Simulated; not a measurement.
**ThAs (PtS type): from the first guess to the electronic structure**

What volume does ThAs (PtS type) take, and is it a metal or an insulator at this level? The pressure is brought towards zero step by step, and the electronic structure follows. This structure was made by substitution into a known type, so it needn't be the compound's stable form.

Method: DFT PBEsol, scalar-relativistic, plane waves, PAW.

## Step 1: The structure to begin with

The structure is tetragonal, space group P4_2/mmc (No. 131). Conventional cell: a = 5.000 Å, b = 5.000 Å, c = 6.225 Å, α = 90.00°, β = 90.00°, γ = 90.00°. Th (site symmetry mmm) has 4 As at 2.94 Å as nearest neighbours. As (site symmetry -4m2) has 4 Th at 2.94 Å as nearest neighbours.

Coordinates:

```xyz
4
Lattice="4.9997 0.0000 0.0000 0.0000 4.9997 0.0000 0.0000 0.0000 6.2246" Properties=species:S:1:pos:R:3 pbc="T T T"
Th    0.0000    2.4999    0.0000
Th    2.4999    0.0000    3.1123
As    0.0000    0.0000    1.5562
As    0.0000    0.0000    4.6685
```

## Step 2: At the starting volume (PBEsol, 4×4×4 mesh)

File input.yaml:

```yaml
crystal:
  lattice:
    - [4.9997001921, 0.0, 0.0]
    - [0.0, 4.9997001921, 0.0]
    - [0.0, 0.0, 6.2246384558]
  atoms:
    - { symbol: Th, position: [0.0, 0.5, 0.0] }
    - { symbol: Th, position: [0.5, 0.0, 0.5] }
    - { symbol: As, position: [0.0, 0.0, 0.25] }
    - { symbol: As, position: [0.0, 0.0, 0.75] }
basis:
  ecutwfc: 420
  ecutrho_ratio: 4
kpoints:
  mp_grid: { grid: [4, 4, 4] }
hamiltonian:
  xc: pbesol
scf:
  occupations: { method: gaussian, width: 0.05 }
output:
  forces: true
  stress: true
  eigenvalues: true
```

The log of the run, cut to the lines that bear on the results:

```text
Warning: RAYON_NUM_THREADS=4 ignored (pool sized by the plan → 4); use --threads N
[...]
Pseudopotentials: kind: paw
Pseudopotential: Th, paw, valence charge 12, recommended cutoff 420 eV (normal), Th.paw
Pseudopotential: As, paw, valence charge 15, recommended cutoff 420 eV (normal), As.paw
Functional definition: PBEsol
[...]
Crystal: 4 atoms, lattice volume = 155.597 Å³
Basis set: ecut = 420 eV, 3065 PW (Γ), exchange–correlation on 72×72×90 points (8 copies of the dense FFT grid, shifted against one another)
Bands: 33, of which v1, the nominal top of the filled ones, is band 27 counted from 1 (26 counted from 0)
Symmetry: 16 space group operations
[...]
SCF converged after 8 iterations
Free energy (F): -35738.633273 eV
[...]
E sigma→0 (E₀):  -35738.630213 eV
Entropy (-TS):   -0.006120 eV (-1.530 meV/atom)
Fermi energy:    8.480268 eV
[...]
--- Forces (eV/Å), atoms counted from 1 ---
  atom   1  Th     0.00000000     0.00000000    -0.00000000
  atom   2  Th     0.00000000    -0.00000000    -0.00000000
  atom   3  As     0.00000000     0.00000000    -0.00000000
  atom   4  As    -0.00000000     0.00000000     0.00000000
[...]
--- Stress (GPa, compression-positive) ---
       -6.553736      -0.000000      -0.000000
       -0.000000      -6.553736      -0.000000
       -0.000000      -0.000000      -0.719764
  P = ⅓ Tr σ = -4.6091 GPa (-46.091 kbar)
--- Band table (eV; the first three rows and the last of 18) ---
[...]
```

It took 2.5 s on 4 threads of an Arm CPU, shared host; peak memory 0.54 GiB.

Read off: volume 38.899 Å³/atom, pressure -4.61 GPa, no gap.

## Step 3: Shape and atoms relaxed at this volume (PBEsol, 4×4×4 mesh)

input.yaml, as its differences from that of step 2:

```diff
@@ -23 +23,5 @@
   eigenvalues: true
+relax:
+  f_tol: 0.04
+  max_steps: 40
+  cell: { stress_tol: 0.4, fix: [volume] }
```

The log of the run:

```text
Warning: RAYON_NUM_THREADS=4 ignored (pool sized by the plan → 4); use --threads N
Engine: dft, aarch64-unknown-linux-gnu
[... 4 set-up lines as earlier in the session ...]
  exchange = pbesol_x
  correlation = pbesol_c
Crystal: 4 atoms, lattice volume = 155.597 Å³
Basis set: ecut = 420 eV, 3065 PW (Γ), exchange–correlation on 72×72×90 points (8 copies of the dense FFT grid, shifted against one another)
Bands: 33, of which v1, the nominal top of the filled ones, is band 27 counted from 1 (26 counted from 0)
[... 1 set-up line as earlier in the session ...]
Space group: P42/mmc (ITA 131), of the structure as read, at distance tolerance 5.4e-5 Å
k-points: 18 of 64
Non-local potential: Th, projectors of the file, l = 0: 3, l = 1: 2, l = 2: 2, l = 3: 3
Non-local potential: As, projectors of the file, l = 0: 2, l = 1: 2, l = 2: 3, l = 3: 1
PAW form: soft (Blöchl's): semilocal exchange-correlation on the pseudo side does not see the compensation charge
PAW frozen core: Th, regenerated for the run's functional, and the local potential with it (the file was generated under x = pbe(κ = 0.804, μ = 0.2195149727645171), c = pbe(β = 0.06672455060314922))
PAW frozen core: As, regenerated for the run's functional, and the local potential with it (the file was generated under x = pbe(κ = 0.804, μ = 0.2195149727645171), c = pbe(β = 0.06672455060314922))
PAW one-centre angular grid: Th, 590 points (default); XC on 64 Gauss nodes
PAW one-centre angular grid: As, 590 points (default); XC on 64 Gauss nodes
Initial density: superposition of atomic densities (neutral atoms: chi_scale 0, normalization atom), corrected by the library's trained network
Initial wavefunctions: pseudopotential atomic-orbital guess
Functional: x = pbesol(κ = 0.804, μ = 0.12345679012345678), c = pbesol(β = 0.046)
SCF iter   1: F=—  HF=-35738.656472 eV  |F-HF|=—  |Δ(HF+E_count)|=         —  Δρ=5.30e-3  dr2=1.01e-1  ethr=1.77e-3  ⟨swp⟩=6.5  Hψ=2435  notcnv=0
preconditioner: auto → LDOS  [insulator: Δε(μ)=0.083 eV  Ē_g=4.908 eV  σ=0.050 eV  W_gap=0.69  n_scr=28 (ndim 8)  ℏωp=12.6 eV  f_vac=0.019  D(μ)=4.63/eV (n_scr^D=28)  ε∞_Penn≈7.6  β→1.0]
SCF iter   2: F=—  HF=-35738.655103 eV  |F-HF|=—  |Δ(HF+E_count)|=   1.37e-3  Δρ=4.66e-3  dr2=8.48e-2  ethr=1.86e-4  ⟨swp⟩=3.8  Hψ=1127  notcnv=0  defer=22
SCF iter   3: F=—  HF=-35738.634014 eV  |F-HF|=—  |Δ(HF+E_count)|=   2.11e-2  Δρ=1.04e-3  dr2=4.10e-3  ethr=1.57e-4  ⟨swp⟩=3.2  Hψ=874  notcnv=0  defer=22
SCF iter   4: F=—  HF=-35738.633233 eV  |F-HF|=—  |Δ(HF+E_count)|=   7.81e-4  Δρ=3.65e-4  dr2=3.35e-4  ethr=7.59e-6  ⟨swp⟩=3.6  Hψ=1172  notcnv=0  defer=22
SCF iter   5: F=—  HF=-35738.633266 eV  |F-HF|=—  |Δ(HF+E_count)|=   3.28e-5  Δρ=9.92e-5  dr2=1.87e-5  ethr=6.20e-7  ⟨swp⟩=2.1  Hψ=751  notcnv=0  defer=22
SCF iter   6: F=—  HF=-35738.633273 eV  |F-HF|=—  |Δ(HF+E_count)|=   7.21e-6  Δρ=3.46e-5  dr2=2.50e-6  ethr=3.46e-8  ⟨swp⟩=2.0  Hψ=1043  notcnv=0  defer=22
SCF iter   7: F=—  HF=-35738.633273 eV  |F-HF|=—  |Δ(HF+E_count)|=   1.62e-7  Δρ=1.36e-5  dr2=3.02e-7  ethr=4.63e-9  ⟨swp⟩=2.0  Hψ=1026  notcnv=0  defer=22
SCF iter   8: F=-35738.633273 eV  HF=-35738.633273 eV  |F-HF|=6.55e-9  |Δ(HF+E_count)|=   1.99e-8  Δρ=5.20e-6  dr2=4.13e-8  ethr=1.85e-10  ⟨swp⟩=15.2  Hψ=2946  notcnv=0
SCF 1 converged in 8 iterations: F = -35738.633273 eV  dr2 = 4.13e-8
relax step   1: F+E_penalty+E_count = -35738.63327332 eV  Δ(F+E_penalty+E_count) = +0.000e0 eV  max|allowed force component| = 1.084e-18 eV/Å  Δτ_max = 0.0000 Å  P = -4.609 GPa  Ω = 155.597 Å³  fix = [volume]  reactions: volume -4.609 GPa  (8 SCF iters, dr2 threshold 1.00e-7 eV, accepted)
[... from here on, the SCF cycles and remarks between the steps are left out ...]
relax step   2: F+E_penalty+E_count = -35738.86164990 eV  Δ(F+E_penalty+E_count) = -2.284e-1 eV  max|allowed force component| = 1.247e-18 eV/Å  Δτ_max = 0.0000 Å  P = -4.701 GPa  Ω = 155.597 Å³  energy of the carried Pulay correction = -1.221e-5 eV  fix = [volume]  reactions: volume -4.701 GPa  (6 SCF iters, dr2 threshold 4.00e-7 eV, accepted)
relax step   3: F+E_penalty+E_count = -35739.09392930 eV  Δ(F+E_penalty+E_count) = -2.323e-1 eV  max|allowed force component| = 2.602e-18 eV/Å  Δτ_max = 0.0000 Å  P = -4.745 GPa  Ω = 155.597 Å³  energy of the carried Pulay correction = -2.475e-5 eV  fix = [volume]  reactions: volume -4.745 GPa  (8 SCF iters, dr2 threshold 4.00e-7 eV, accepted)
relax step   4: F+E_penalty+E_count = -35739.30436518 eV  Δ(F+E_penalty+E_count) = -2.104e-1 eV  max|allowed force component| = 3.998e-18 eV/Å  Δτ_max = 0.0000 Å  P = -5.158 GPa  Ω = 155.597 Å³  energy of the carried Pulay correction = -3.767e-5 eV  fix = [volume]  reactions: volume -5.158 GPa  (7 SCF iters, dr2 threshold 4.00e-7 eV, accepted)
relax step   5: F+E_penalty+E_count = -35739.37776533 eV  Δ(F+E_penalty+E_count) = -7.340e-2 eV  max|allowed force component| = 3.036e-18 eV/Å  Δτ_max = 0.0000 Å  P = -5.752 GPa  Ω = 155.597 Å³  energy of the carried Pulay correction = -5.100e-5 eV  fix = [volume]  reactions: volume -5.752 GPa  (6 SCF iters, dr2 threshold 4.00e-7 eV, accepted)
relax step   6: F+E_penalty+E_count = -35739.41003692 eV  Δ(F+E_penalty+E_count) = -3.227e-2 eV  max|allowed force component| = 3.036e-18 eV/Å  Δτ_max = 0.0000 Å  P = -5.430 GPa  Ω = 155.597 Å³  fix = [volume]  reactions: volume -5.430 GPa  stress off target by 5.95e-1 GPa on what of the cell is left free  SCF on the basis re-selected at this cell (its energy is not comparable with the rows above)  (6 SCF iters)
relax step   7: F+E_penalty+E_count = -35739.41588959 eV  Δ(F+E_penalty+E_count) = -5.853e-3 eV  max|allowed force component| = 1.897e-18 eV/Å  Δτ_max = 0.0000 Å  P = -5.520 GPa  Ω = 155.597 Å³  energy of the carried Pulay correction = -2.088e-6 eV  fix = [volume]  reactions: volume -5.520 GPa  (5 SCF iters, dr2 threshold 4.00e-7 eV, accepted)
relax step   8: F+E_penalty+E_count = -35739.41589246 eV  Δ(F+E_penalty+E_count) = -2.869e-6 eV  max|allowed force component| = 1.952e-18 eV/Å  Δτ_max = 0.0000 Å  P = -5.520 GPa  Ω = 155.597 Å³  fix = [volume]  reactions: volume -5.520 GPa  stress off target by 2.02e-1 GPa on what of the cell is left free  SCF on the basis re-selected at this cell (its energy is not comparable with the rows above)  (4 SCF iters)
basis re-selected at this cell: Δ(F+E_penalty+E_count) = -2.869e-6 eV, ΔP = +0.000 GPa vs the last step (what re-selecting the basis moved, of the pressure what is left beyond the Pulay correction that the steps carried, after the strain that the cell walked since its last selection, with what the two solves' SCF thresholds leave and, on support functions, any second-order correction that the steps lacked; it is no measure of the basis error at this ecutwfc). This SCF's stress stands 2.02e-1 GPa from its target on what of the cell is left free (relax.cell.stress_tol is 4.00e-1 GPa) and its largest allowed force component is 1.95e-18 eV/Å (relax.f_tol is 4.00e-2 eV/Å): within both
SCF converged after 4 iterations
Free energy (F): -35739.415892 eV
Harris-Foulkes:  -35739.415892 eV  (|F-HF|=1.53e-10)
Internal energy: -35739.402885 eV  (E = F + TS)
E sigma→0 (E₀):  -35739.409389 eV
Entropy (-TS):   -0.013008 eV (-3.252 meV/atom)
Fermi energy:    8.467610 eV
--- Per-component energies (eV) ---
  E_band       = -690.882891
  E_kinetic    = 648.461388
  E_local      = -5720.047346  (includes V_loc(G=0)·N_el)
  E_nonlocal   = -1015.334583
  E_hartree    = 2768.166974
  E_xc         = -923.376210
  E_vxc        = -506.242062  (∫ρ·V_xc dr)
  E_paw        = -27334.575657  (= ΣΔE_a)
  E_vpaw       = 365.945630  (= ΣTr[D̂ρ^β])
  E_aug_tail   = 0.000013  (compensation charges beyond the density's cutoff)
  E_ewald      = -4164.904979
  E_core_change = 2.207515  (= ΣΔE_core)
  E_smearing   = -0.013008  (= −TS)
  E_closure    = 0.000000  (closes the sum)
  Σ components = -35739.415892   (vs F -35739.415892, Δ=0.00e0)
--- Forces (eV/Å), atoms counted from 1 ---
  atom   1  Th     0.00000000    -0.00000000    -0.00000000
  atom   2  Th    -0.00000000     0.00000000     0.00000000
  atom   3  As    -0.00000000    -0.00000000    -0.00000000
  atom   4  As     0.00000000     0.00000000     0.00000000
  max |Σ_I F_I| component: 8.67e-19 eV/Å
--- Stress (GPa, compression-positive) ---
       -5.621092      -0.000000      -0.000000
       -0.000000      -5.621092       0.000000
       -0.000000       0.000000      -5.318499
  P = ⅓ Tr σ = -5.5202 GPa (-55.202 kbar)
--- Band table (eV; the first three rows and the last of 18) ---
  k-point 0: bands = ["-31.9951", "-31.9916", "-26.3659", "-26.3641", "-26.3587", "-26.3587", "-26.3539", "-26.3539", "-26.3524", "-26.3524", "-26.3396", "-26.3367", "-10.0574", "-9.7944", "-9.7908", "-9.7908", "-9.7361", "-9.7361", "-2.4031", "-0.9318", "3.9693", "5.7584", "5.7584", "6.7117", "7.2019", "7.2019", "7.5652", "7.8225", "8.9174", "9.3509", "9.6569", "9.7427", "9.7724"]
[... 3 lines left out ...]
--- Relaxed structure (6 steps of the walk, 6 accepted, 2 SCFs on fresh bases) ---
  F+E_penalty+E_count = -35739.41589246 eV   max|allowed force component| = 1.952e-18 eV/Å   (the final SCF, on the basis selected at the relaxed cell)
  cell:  # Å, volume = 155.5973 Å³
    - [4.533761836188137, 5.057496002298599e-33, 3.670040138055883e-33]
    - [5.057496002298599e-33, 4.533761836188137, -3.3007993820311656e-33]
    - [4.569208572499795e-33, -4.109502965945267e-33, 7.569804297945844]
  atoms:
    - { symbol: Th, position: [-1.7622880051236067e-34, 0.5, 2.882536214490127e-35] }
    - { symbol: Th, position: [0.5, -4.0930816583342115e-35, 0.49999999999999994] }
    - { symbol: As, position: [3.7905605566852903e-34, 3.6111000741209537e-35, 0.24999999999999997] }
    - { symbol: As, position: [-6.153030954382242e-36, 2.6480773575636737e-35, 0.7499999999999999] }
```

It took 20 s on 4 threads of an Arm CPU, shared host; peak memory 0.57 GiB.

The steps of the relaxation:

```
step  energy from step 1 (meV/atom)  largest force component (eV/Å)  pressure (GPa)  volume (Å³/atom)
   1                            0.0                           0.000           -4.61            38.899
   2                          -57.1                           0.000           -4.70            38.899
   3                         -115.2                           0.000           -4.75            38.899
   4                         -167.8                           0.000           -5.16            38.899
   5                         -186.1                           0.000           -5.75            38.899
   6                         -194.2                           0.000           -5.43            38.899
   7                         -195.7                           0.000           -5.52            38.899
   8                         -195.7                           0.000           -5.52            38.899
```

Step 1 is the start. Step 6 repeats a cell on a basis chosen anew, so the energy can jump there without a move. Step 8 repeats the geometry before it on a plane-wave basis chosen anew for the final cell, which leaves the energy as it was. The run keeps the 16 symmetry operations that it found, so it can't reach a distortion that breaks them.

This gives: volume 38.899 Å³/atom, pressure -5.52 GPa, no gap.

## Step 4: Next volume: 37.468 Å³/atom, shape and atoms relaxed (PBEsol, 4×4×4 mesh)

input.yaml, as its differences from that of step 3:

```diff
@@ -2,5 +2,5 @@
   lattice:
-    - [4.9997001921, 0.0, 0.0]
-    - [0.0, 4.9997001921, 0.0]
-    - [0.0, 0.0, 6.2246384558]
+    - [4.4774488433, 0.0, 0.0]
+    - [0.0, 4.4774488433, 0.0]
+    - [0.0, 0.0, 7.4757811996]
   atoms:
```

The log of the run:

```text
Warning: RAYON_NUM_THREADS=4 ignored (pool sized by the plan → 4); use --threads N
[... 7 set-up lines as earlier in the session ...]
Crystal: 4 atoms, lattice volume = 149.871 Å³
Basis set: ecut = 420 eV, 2969 PW (Γ), exchange–correlation on 60×60×100 points (8 copies of the dense FFT grid, shifted against one another)
Bands: 33, of which v1, the nominal top of the filled ones, is band 27 counted from 1 (26 counted from 0)
[... 1 set-up line as earlier in the session ...]
Space group: P42/mmc (ITA 131), of the structure as read, at distance tolerance 5.3e-5 Å
k-points: 18 of 64
[... 10 set-up lines as earlier in the session ...]
SCF iter   1: F=—  HF=-35739.587439 eV  |F-HF|=—  |Δ(HF+E_count)|=         —  Δρ=3.27e-3  dr2=1.38e-2  ethr=1.77e-3  ⟨swp⟩=6.3  Hψ=2450  notcnv=0
preconditioner: auto → LDOS  [metal: Δε(μ)=0.017 eV  Ē_g=4.850 eV  σ=0.050 eV  W_gap=0.19  n_scr=36 (ndim 8)  ℏωp=12.9 eV  f_vac=0.013  D(μ)=10.23/eV (n_scr^D=108)  β→1.0]
SCF iter   2: F=—  HF=-35739.587414 eV  |F-HF|=—  |Δ(HF+E_count)|=   2.48e-5  Δρ=1.42e-3  dr2=4.81e-3  ethr=2.56e-5  ⟨swp⟩=4.0  Hψ=1428  notcnv=0  defer=20
preconditioner: auto → Kerker (q_TF=auto, 2.301 Å⁻¹)  [metal: Δε(μ)=0.023 eV  Ē_g=4.888 eV  σ=0.050 eV  W_gap=0.25  n_scr=36 (ndim 8)  ℏωp=12.9 eV  f_vac=0.008  D(μ)=10.15/eV (n_scr^D=108)  β→0.5]
SCF iter   3: F=—  HF=-35739.585984 eV  |F-HF|=—  |Δ(HF+E_count)|=   1.43e-3  Δρ=5.73e-4  dr2=6.66e-4  ethr=8.91e-6  ⟨swp⟩=2.9  Hψ=1126  notcnv=0  defer=20
SCF iter   4: F=—  HF=-35739.586158 eV  |F-HF|=—  |Δ(HF+E_count)|=   1.74e-4  Δρ=1.65e-4  dr2=6.76e-5  ethr=1.23e-6  ⟨swp⟩=2.0  Hψ=1031  notcnv=0  defer=20
SCF iter   5: F=—  HF=-35739.586143 eV  |F-HF|=—  |Δ(HF+E_count)|=   1.47e-5  Δρ=8.48e-5  dr2=2.30e-5  ethr=1.25e-7  ⟨swp⟩=2.1  Hψ=1057  notcnv=0  defer=19
SCF iter   6: F=—  HF=-35739.586146 eV  |F-HF|=—  |Δ(HF+E_count)|=   2.55e-6  Δρ=3.09e-5  dr2=3.10e-6  ethr=4.26e-8  ⟨swp⟩=2.0  Hψ=702  notcnv=0  defer=19
SCF iter   7: F=—  HF=-35739.586146 eV  |F-HF|=—  |Δ(HF+E_count)|=   2.24e-7  Δρ=9.37e-6  dr2=2.84e-7  ethr=5.74e-9  ⟨swp⟩=2.1  Hψ=703  notcnv=0  defer=19
SCF iter   8: F=-35739.586146 eV  HF=-35739.586146 eV  |F-HF|=9.24e-10  |Δ(HF+E_count)|=   1.58e-8  Δρ=1.97e-6  dr2=6.99e-9  ethr=1.85e-10  ⟨swp⟩=13.6  Hψ=2949  notcnv=0
SCF 1 converged in 8 iterations: F = -35739.586146 eV  dr2 = 6.99e-9
relax step   1: F+E_penalty+E_count = -35739.58614589 eV  Δ(F+E_penalty+E_count) = +0.000e0 eV  max|allowed force component| = 6.505e-19 eV/Å  Δτ_max = 0.0000 Å  P = -3.953 GPa  Ω = 149.871 Å³  fix = [volume]  reactions: volume -3.953 GPa  (8 SCF iters, dr2 threshold 1.00e-7 eV, accepted)
[... 11 lines left out ...]
relax step   2: F+E_penalty+E_count = -35739.58985697 eV  Δ(F+E_penalty+E_count) = -3.711e-3 eV  max|allowed force component| = 3.036e-18 eV/Å  Δτ_max = 0.0000 Å  P = -4.085 GPa  Ω = 149.871 Å³  energy of the carried Pulay correction = +1.189e-6 eV  fix = [volume]  reactions: volume -4.085 GPa  (5 SCF iters, dr2 threshold 4.00e-7 eV, accepted)
[... 9 lines left out ...]
relax step   3: F+E_penalty+E_count = -35739.58987130 eV  Δ(F+E_penalty+E_count) = -1.434e-5 eV  max|allowed force component| = 1.952e-18 eV/Å  Δτ_max = 0.0000 Å  P = -4.086 GPa  Ω = 149.871 Å³  fix = [volume]  reactions: volume -4.086 GPa  stress off target by 2.45e-2 GPa on what of the cell is left free  SCF on the basis re-selected at this cell (its energy is not comparable with the rows above)  (4 SCF iters)
basis re-selected at this cell: Δ(F+E_penalty+E_count) = -1.434e-5 eV, ΔP = -0.000 GPa vs the last step (what re-selecting the basis moved, of the pressure what is left beyond the Pulay correction that the steps carried, after the strain that the cell walked since its last selection, with what the two solves' SCF thresholds leave and, on support functions, any second-order correction that the steps lacked; it is no measure of the basis error at this ecutwfc). The dense FFT grid was sized anew with the basis: this SCF ran on 30×30×54 points, the steps before it on 30×30×50, so part of this shift can come from that change (see relax.cell in the input reference). This SCF's stress stands 2.45e-2 GPa from its target on what of the cell is left free (relax.cell.stress_tol is 4.00e-1 GPa) and its largest allowed force component is 1.95e-18 eV/Å (relax.f_tol is 4.00e-2 eV/Å): within both
SCF converged after 4 iterations
Free energy (F): -35739.589871 eV
Harris-Foulkes:  -35739.589871 eV  (|F-HF|=3.71e-10)
Internal energy: -35739.576719 eV  (E = F + TS)
E sigma→0 (E₀):  -35739.583295 eV
Entropy (-TS):   -0.013152 eV (-3.288 meV/atom)
Fermi energy:    8.912510 eV
--- Per-component energies (eV) ---
  E_band       = -667.441197
  E_kinetic    = 651.044774
  E_local      = -5622.413302  (includes V_loc(G=0)·N_el)
  E_nonlocal   = -1015.338281
  E_hartree    = 2730.451284
  E_xc         = -924.648425
  E_vxc        = -507.909102  (∫ρ·V_xc dr)
  E_paw        = -27334.438143  (= ΣΔE_a)
  E_vpaw       = 366.271056  (= ΣTr[D̂ρ^β])
  E_aug_tail   = 0.000014  (compensation charges beyond the density's cutoff)
  E_ewald      = -4226.442154
  E_core_change = 2.207515  (= ΣΔE_core)
  E_smearing   = -0.013152  (= −TS)
  E_closure    = -0.000000  (closes the sum)
  Σ components = -35739.589871   (vs F -35739.589871, Δ=0.00e0)
--- Forces (eV/Å), atoms counted from 1 ---
  atom   1  Th    -0.00000000    -0.00000000    -0.00000000
  atom   2  Th    -0.00000000    -0.00000000     0.00000000
  atom   3  As     0.00000000     0.00000000     0.00000000
  atom   4  As    -0.00000000     0.00000000    -0.00000000
  max |Σ_I F_I| component: 8.67e-19 eV/Å
--- Stress (GPa, compression-positive) ---
       -4.073285      -0.000000      -0.000000
       -0.000000      -4.073285      -0.000000
       -0.000000      -0.000000      -4.110057
  P = ⅓ Tr σ = -4.0855 GPa (-40.855 kbar)
--- Band table (eV; the first three rows and the last of 18) ---
  k-point 0: bands = ["-31.4586", "-31.4545", "-25.9495", "-25.9472", "-25.9415", "-25.9414", "-25.9379", "-25.9379", "-25.9362", "-25.9362", "-25.9225", "-25.9195", "-9.5958", "-9.2889", "-9.2676", "-9.2676", "-9.2119", "-9.2119", "-2.0708", "-0.4908", "4.2823", "6.1473", "6.1473", "7.1071", "7.6461", "7.6461", "7.9090", "8.1811", "9.2317", "9.8069", "10.1585", "10.2703", "10.2954"]
[... 3 lines left out ...]
--- Relaxed structure (2 steps of the walk, 2 accepted, 1 SCFs on fresh bases) ---
  F+E_penalty+E_count = -35739.58987130 eV   max|allowed force component| = 1.952e-18 eV/Å   (the final SCF, on the basis selected at the relaxed cell)
  cell:  # Å, volume = 149.8711 Å³
    - [4.450233772091028, 0.0, 0.0]
    - [0.0, 4.450233772091028, 0.0]
    - [0.0, 0.0, 7.56749594167255]
  atoms:
    - { symbol: Th, position: [3.780527537946184e-37, 0.5, -1.030490268757617e-34] }
    - { symbol: Th, position: [0.5, 0.0, 0.5000000000000001] }
    - { symbol: As, position: [8.82123092187443e-37, 0.0, 0.25000000000000006] }
    - { symbol: As, position: [1.0501465383183845e-36, 0.0, 0.7500000000000001] }
```

Wall time 6.1 s (4 threads of an Arm CPU, shared host); peak memory 0.55 GiB.

How the relaxation went:

```
step  energy from step 1 (meV/atom)  largest force component (eV/Å)  pressure (GPa)  volume (Å³/atom)
   1                            0.0                           0.000           -3.95            37.468
   2                           -0.9                           0.000           -4.09            37.468
   3                           -0.9                           0.000           -4.09            37.468
```

Step 1 is the start. Step 3 repeats the geometry before it on a plane-wave basis chosen anew for the final cell, which leaves the energy as it was. The run keeps the 16 symmetry operations that it found, so it can't reach a distortion that breaks them.

In short: volume 37.468 Å³/atom, pressure -4.09 GPa, metallic.

[end of part 1 of 3]
